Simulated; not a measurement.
# Mn4B: a trial structure relaxed

Aim: relax a trial structure of Mn4B and see where it ends.

Program: an electronic-structure code. Level of theory: DFT PBE, scalar-relativistic, plane waves, PAW. These are calculated values, not measurements.

**1. Starting point**

The structure is cubic, space group Im-3m (No. 229). Conventional cell: a = 4.840 Å, b = 4.840 Å, c = 4.840 Å, α = 90.00°, β = 90.00°, γ = 90.00°. Mn (site symmetry -3m) is surrounded by 2 B at 2.10 Å. B (site symmetry m-3m) is surrounded by 8 Mn at 2.10 Å.

Coordinates:

```xyz
5
Lattice="-2.4200 2.4200 2.4200 2.4200 -2.4200 2.4200 2.4200 2.4200 -2.4200" Properties=species:S:1:pos:R:3 pbc="T T T"
Mn    1.2100    1.2100    1.2100
Mn    1.2100    1.2100   -1.2100
Mn    1.2100   -1.2100    1.2100
Mn   -1.2100    1.2100    1.2100
B     0.0000    0.0000    0.0000
```

The cell is invented: random cell by space group and Wyckoff sites (Im-3m, No. 229). Its size is a rough estimate.

**2. Probe: one point on a coarse mesh**

File input.yaml:

```yaml
crystal:
  lattice:
    - [-2.42004358, 2.42004358, 2.42004358]
    - [2.42004358, -2.42004358, 2.42004358]
    - [2.42004358, 2.42004358, -2.42004358]
  atoms:
    - { symbol: Mn, position: [0.5, 0.5, 0.5], spin: 4.0 }
    - { symbol: Mn, position: [0.0, 0.0, 0.5], spin: -4.0 }
    - { symbol: Mn, position: [0.0, 0.5, 0.0], spin: 4.0 }
    - { symbol: Mn, position: [0.5, 0.0, 0.0], spin: 4.0 }
    - { symbol: B, position: [0.0, 0.0, 0.0] }
basis:
  ecutwfc: 420
kpoints:
  mp_grid: { grid: [6, 6, 6] }
hamiltonian:
  xc: pbe
scf:
  occupations: { method: gaussian, width: 0.1 }
  lower_state_search: "off"
output:
  forces: true
  stress: true
  eigenvalues: true
  populations: true
magnetization:
  spin_polarized: true
```

Started as:

```sh
$ dft run input.yaml --threads 1 --pin off --max-ram 2560MiB --backend cpu --events-out ev --progress --plain --runs-dir out
```

Output (excerpt; [...] marks lines left out):

```text
[...]
SCF converged after 15 iterations
Magnetization: 4.5658 μB (33.7829 up, 29.2171 down)
Absolute magnetization: 8.8250 μB (∫|ρ↑−ρ↓|, with the PAW one-centre terms)
Spin contamination: 1.5605 ħ² per cell (⟨S²⟩ above its minimum at these occupations)
Per-site moments (μB) at R_I (Å): [(1.9534106039121575, 0.8645254276499933), (-1.7589566640538412, 0.8645254276499933), (1.9534106039121577, 0.8645254276499933), (1.9534106039121575, 0.8645254276499933), (-0.049481143756437085, 0.8645254276499933)]
Free energy (F): -15748.841648 eV
[...]
E sigma→0 (E₀):  -15748.828459 eV
Entropy (-TS):   -0.026378 eV (-5.276 meV/atom)
Fermi energy:    16.361567 eV
[...]
  atom   2  Mn     0.00000000    -0.00000000    -0.00000000
  atom   3  Mn     0.00000000     0.00000000     0.00000000
  atom   4  Mn     0.00000000    -0.00000000     0.00000000
  atom   5  B     -0.00000000     0.00000000    -0.00000000
[...]
--- Stress (GPa, compression-positive) ---
       10.965206       0.548731      -0.548731
        0.548731      10.965206      -0.548731
       -0.548731      -0.548731      10.965206
  P = ⅓ Tr σ = 10.9652 GPa (109.652 kbar)
--- Band table (eV; the first three rows and the last of 64) ---
[...]
--- Löwdin populations: 5 sites ---
  site symbol       q [e]    m [muB]
     0     Mn     14.5780     2.2687
     1     Mn     14.5424    -2.1045
     2     Mn     14.5780     2.2687
     3     Mn     14.5780     2.2687
     4      B      4.1437    -0.0900
  spilling = 0.009204 (of n_electrons = 63.000000)
```

Run time: 13 s. Hardware: 1 thread of Intel Xeon Platinum 8259CL at 2.50GHz (Skylake/Cascade Lake), shared host; peak memory 0.44 GiB.

Site by site:

| atom | moment in the atom's sphere (μB) | Löwdin electrons |
| --- | --- | --- |
| Mn1 | 1.95 | 14.58 |
| Mn2 | -1.76 | 14.54 |
| Mn3 | 1.95 | 14.58 |
| Mn4 | 1.95 | 14.58 |
| B5 | -0.05 | 4.14 |

The Löwdin counts miss 0.58 of the 63 electrons, which the atomic orbitals do not span, so they are no charges.

From the probe: pressure 11.0 GPa, largest force 0.00 eV/Å, gap on this mesh none (metal). A cheap, loose relaxation comes first.

[end of part 1 of 3]
